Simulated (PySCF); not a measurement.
# One shape, several levels: CH9InSi2 (SMILES [SiH3][CH2][InH][SiH3])

We compute a comparison of 6 runs (HF/3-21G, HF/def2-SVP, CAM-B3LYP/def2-SVP, PBE/def2-SVP, PBE0/def2-SVP, M06-2X/def2-SVPD) of CH9InSi2. 

The results are computed with PySCF 2.14.0.

1 further run of the same task is left out (set aside as unsound or not needed).

## Step 1: The system as given

The species is CH9InSi2 (13 atoms), meant as a singlet with charge 0. As SMILES, `[SiH3][CH2][InH][SiH3]`. The shape comes from GFN2-xTB, which is rough for such elements, and wasn't checked as a minimum. This is one conformer, not always the lowest.

Bond lengths: Si1–C2 1.892 Å, C2–In3 2.261 Å, In3–Si4 2.616 Å, Si1–H5 1.478 Å, Si1–H6 1.474 Å, Si1–H7 1.471 Å, C2–H8 1.094 Å, C2–H9 1.094 Å, In3–H10 1.802 Å, Si4–H11 1.475 Å, Si4–H12 1.478 Å, Si4–H13 1.479 Å. Some angles: Si1–C2–In3 110.8°, C2–In3–Si4 132.2°, Si1–C2–H8 111.1°, Si1–C2–H9 111.8°, In3–C2–H8 108.3°, In3–C2–H9 107.4°, C2–Si1–H5 109.3°, C2–Si1–H6 110.4°, C2–Si1–H7 110.0°, C2–In3–H10 112.8°.

## Step 2: Energy and forces at HF/3-21G (run 1)

The input, run.py:

```python
from pyscf import gto

mol = gto.M(
    atom='''
Si    -1.076350     4.985532    -0.689504
C     -1.472947     1.954789     1.165375
In     1.239075    -1.040767    -0.224972
Si     1.231686    -5.968889     0.168582
H     -1.530244     4.475382    -3.396896
H     -2.922046     6.890584     0.161250
H      1.484777     6.000466    -0.315433
H     -1.120608     2.263401     3.178368
H     -3.384235     1.188619     0.985265
H      3.943140     0.268398    -1.828499
H      3.795950    -7.054348     0.282930
H     -0.085510    -7.185362    -1.972893
H     -0.102688    -6.777824     2.486445
''',
    unit='bohr',
    max_memory=1860,
    basis='3-21g',
    spin=0,
    charge=0,
    verbose=3,
)

mf = mol.RHF()
mf.conv_tol = 1e-10
mf.kernel()
if not mf.converged:
    mf = mf.newton().run(mf.mo_coeff, mf.mo_occ)

etot = mf.e_tot
print('E(%s) = %.9f' % ('HF', etot))
grad = mf.nuc_grad_method().kernel()
mf.analyze()
```

Command:

```bash
$ OMP_NUM_THREADS=1 python run.py
```

Log:

```text
converged SCF energy = -6332.37347679776
[... 16 lines left out ...]
MO #7   energy= -68.2754498072355  occ= 2
[... 6 lines left out ...]
MO #14  energy= -17.4998368301974  occ= 2
[... 6 lines left out ...]
MO #21  energy= -4.19472056742243  occ= 2
[... 6 lines left out ...]
MO #28  energy= -3.46912855332424  occ= 2
[... 6 lines left out ...]
MO #35  energy= -0.914681176489912 occ= 2
[... 6 lines left out ...]
MO #42  energy= -0.471339983099586 occ= 2
[... 6 lines left out ...]
MO #49  energy= 0.135687791489237  occ= 0
[... 6 lines left out ...]
MO #56  energy= 0.254421134359894  occ= 0
[... 6 lines left out ...]
MO #63  energy= 0.44630341165526   occ= 0
[... 6 lines left out ...]
MO #70  energy= 0.649210918557531  occ= 0
[... 6 lines left out ...]
MO #77  energy= 1.35195035918954   occ= 0
[... 6 lines left out ...]
MO #84  energy= 1.97830938359885   occ= 0
[... 14 lines left out ...]
Dipole moment(X, Y, Z, Debye): -0.68668, -0.05884,  0.63420
```

Run time: 13 s. Hardware: 1 thread of Intel Xeon at 2.50GHz (Skylake/Cascade Lake), shared host; peak memory 0.17 GiB.

## Step 3: Energy and forces at HF/def2-SVP (core potential) (run 2)

The input, input.py:

```python
# [SiH3][CH2][InH][SiH3]
from pyscf import gto, scf

system = gto.M(
    atom=[
    ('Si', (-0.569580, 2.638230, -0.364870)),
    ('C', (-0.779450, 1.034430, 0.616690)),
    ('In', (0.655690, -0.550750, -0.119050)),
    ('Si', (0.651780, -3.158600, 0.089210)),
    ('H', (-0.809770, 2.368270, -1.797560)),
    ('H', (-1.546280, 3.646340, 0.085330)),
    ('H', (0.785710, 3.175310, -0.166920)),
    ('H', (-0.593000, 1.197740, 1.681920)),
    ('H', (-1.790860, 0.628990, 0.521380)),
    ('H', (2.086620, 0.142030, -0.967600)),
    ('H', (2.008730, -3.733000, 0.149720)),
    ('H', (-0.045250, -3.802330, -1.044010)),
    ('H', (-0.054340, -3.586670, 1.315770)),
],
    basis='def2-svp',
    ecp={'In': 'def2-svp'},
    charge=0,
    verbose=4,
    max_memory=1860,
)

hf = scf.RHF(system)
hf.conv_tol = 1e-10
hf.kernel()
if not hf.converged:
    hf = hf.newton().run(hf.mo_coeff, hf.mo_occ)

e_tot = hf.e_tot
print('Final energy', e_tot)
grad = hf.nuc_grad_method().kernel()
hf.analyze()
```

Command:

```bash
$ OMP_NUM_THREADS=1 python input.py
```

Log:

```text
PySCF version 2.14.0

[... 88 lines left out ...]
DFT Exchange-Correlation Energy =      -64.960202495742692
[... 12 lines left out ...]
MO #11  energy= -4.22643413629219  occ= 2
[... 10 lines left out ...]
MO #22  energy= -0.716152501798475 occ= 2
[... 10 lines left out ...]
MO #33  energy= 0.0214446113904074 occ= 0
[... 10 lines left out ...]
MO #44  energy= 0.250359421454846  occ= 0
[... 10 lines left out ...]
MO #55  energy= 0.494040613036751  occ= 0
[... 10 lines left out ...]
MO #66  energy= 0.735681759322016  occ= 0
[... 10 lines left out ...]
MO #77  energy= 1.00065110005323   occ= 0
[... 10 lines left out ...]
MO #88  energy= 1.64381465391797   occ= 0
[... 10 lines left out ...]
MO #99  energy= 2.00117009307907   occ= 0
[... 10 lines left out ...]
MO #110 energy= 2.49321535835204   occ= 0
[... 10 lines left out ...]
MO #121 energy= 61.6725626970582   occ= 0
[... 98 lines left out ...]
pop of  8 H 1s            0.89816
pop of  8 H 2s            0.00954
pop of  8 H 2px           0.00150
pop of  8 H 2py           0.00079
pop of  8 H 2pz           0.00051
pop of  9 H 1s            1.56379
pop of  9 H 2s            0.03192
pop of  9 H 2px           0.01382
pop of  9 H 2py           0.00918
pop of  9 H 2pz           0.00781
pop of  10 H 1s           1.11046
pop of  10 H 2s           0.00262
pop of  10 H 2px          0.00375
pop of  10 H 2py          0.00115
pop of  10 H 2pz          0.00035
pop of  11 H 1s           1.11206
pop of  11 H 2s           0.00271
pop of  11 H 2px          0.00120
pop of  11 H 2py          0.00152
pop of  11 H 2pz          0.00243
pop of  12 H 1s           1.12019
pop of  12 H 2s           0.00297
pop of  12 H 2px          0.00117
pop of  12 H 2py          0.00100
pop of  12 H 2pz          0.00310
 ** Mulliken atomic charges  **
charge of    0Si =      0.62059
charge of    1C =     -1.01455
charge of    2In =      1.85606
charge of    3Si =     -0.18592
charge of    4H =     -0.15598
charge of    5H =     -0.16108
charge of    6H =     -0.14692
charge of    7H =      0.09151
charge of    8H =      0.08950
charge of    9H =     -0.62652
charge of   10H =     -0.11832
charge of   11H =     -0.11992
charge of   12H =     -0.12844
Dipole moment(X, Y, Z, Debye): -0.61063, -0.55851,  0.69542
```

Wall time 47 s (1 thread of Intel Xeon at 2.50GHz (Skylake/Cascade Lake), shared host); peak memory 0.32 GiB.

Runs 3 to 5 aren't shown in full; the table further down has their settings and results.

## Step 4: Energy and gradient at M06-2X/def2-SVPD (core potential) (run 6)

The input, job.py:

```python
# [SiH3][CH2][InH][SiH3]
import pyscf.grad
from pyscf import gto, dft

mol = gto.M(
    atom='''
Si    -0.569580     2.638230    -0.364870
C     -0.779450     1.034430     0.616690
In     0.655690    -0.550750    -0.119050
Si     0.651780    -3.158600     0.089210
H     -0.809770     2.368270    -1.797560
H     -1.546280     3.646340     0.085330
H      0.785710     3.175310    -0.166920
H     -0.593000     1.197740     1.681920
H     -1.790860     0.628990     0.521380
H      2.086620     0.142030    -0.967600
H      2.008730    -3.733000     0.149720
H     -0.045250    -3.802330    -1.044010
H     -0.054340    -3.586670     1.315770
''',
    charge=0,
    max_memory=1860,
    ecp={'In': 'def2-svp'},
    verbose=3,
    spin=0,
    basis='def2-svpd',
)

ks = dft.RKS(mol, xc='m06-2x')
ks.grids.level = 5
ks.conv_tol = 1e-10
ks.kernel()
if not ks.converged:
    ks = ks.newton().run(ks.mo_coeff, ks.mo_occ)

e_final = ks.e_tot
print('E = %.10f Eh' % e_final)
grad = ks.Gradients().kernel()
ks.analyze()
```

Command:

```bash
$ OMP_NUM_THREADS=1 python job.py
```

Log:

```text
converged SCF energy = -812.249228639054
[... 16 lines left out ...]
MO #7   energy= -3.86148580031528  occ= 2
[... 14 lines left out ...]
MO #22  energy= -0.608694953963557 occ= 2
[... 14 lines left out ...]
MO #37  energy= 0.0367979324747602 occ= 0
[... 14 lines left out ...]
MO #52  energy= 0.138651099664507  occ= 0
[... 14 lines left out ...]
MO #67  energy= 0.280446859402106  occ= 0
[... 14 lines left out ...]
MO #82  energy= 0.36607822075582   occ= 0
[... 14 lines left out ...]
MO #97  energy= 0.48795329175485   occ= 0
[... 14 lines left out ...]
MO #112 energy= 0.729657653224471  occ= 0
[... 14 lines left out ...]
MO #127 energy= 1.05522313042861   occ= 0
[... 14 lines left out ...]
MO #142 energy= 1.72788830612591   occ= 0
[... 14 lines left out ...]
MO #157 energy= 2.03782633948865   occ= 0
[... 14 lines left out ...]
MO #172 energy= 61.0525156101108   occ= 0
[... 14 lines left out ...]
Dipole moment(X, Y, Z, Debye): -0.63165, -0.68018,  0.70381
```

Run time: 4.5 min. Hardware: 1 thread of Intel Xeon at 2.50GHz (Skylake/Cascade Lake), shared host; peak memory 2.3 GiB.

## Step 5: Overview of the runs

| run | level | core potential | integration grid | energy (Eh) | dipole moment (D) | HOMO energy (eV) | LUMO energy (eV) | wall time |
| --- | --- | --- | --- | --- | --- | --- | --- | --- |
| 1 | HF/3-21G | – | – | -6332.373477 | 0.94 | -9.45 | 0.60 | 13 s |
| 2 | HF/def2-SVP (core potential) | def2-svp | – | -809.938004 | 1.08 | -9.50 | 0.58 | 47 s |
| 3 | CAM-B3LYP/def2-SVP (core potential) | def2-svp | 5 | -812.337947 | 1.03 | -8.35 | -1.10 | 3.2 min |
| 4 | PBE/def2-SVP (core potential) | def2-svp | 5 | -812.006399 | 1.04 | -6.17 | -2.69 | 86 s |
| 5 | PBE0/def2-SVP (core potential) | def2-svp | 5 | -812.084546 | 1.04 | -7.20 | -1.99 | 2.4 min |
| 6 | M06-2X/def2-SVPD (core potential) | def2-svp | 5 | -812.249229 | 1.16 | -8.10 | -1.52 | 4.5 min |

## Step 6: Outcome

| quantity | value |
| --- | --- |
| run 6: total energy | -812.24923 Eh |
| run 6: dipole moment | 1.16 D |
| run 6: HOMO energy | -8.10 eV |
| run 6: LUMO energy | -1.52 eV |
| run 6: HOMO–LUMO gap | 6.58 eV |
| run 6: largest force on an atom | 0.896 eV/Å |

**Reading.** The dipole moment (its size) runs from 0.94 D (HF/3-21G) to 1.16 D (M06-2X/def2-SVPD). The two ends differ in method and basis and core potential. The HOMO–LUMO gap runs from 3.49 eV (PBE/def2-SVP) to 10.08 eV (HF/def2-SVP). Exact exchange widens orbital gaps. Totals of different functionals can't be ranked against each other. Some runs of one species differ in core potentials or relativity; totals across that change don't compare. In run 1 relativity is left out where basis or elements ask for it. All runs together took 12 min, the longest 4.5 min.
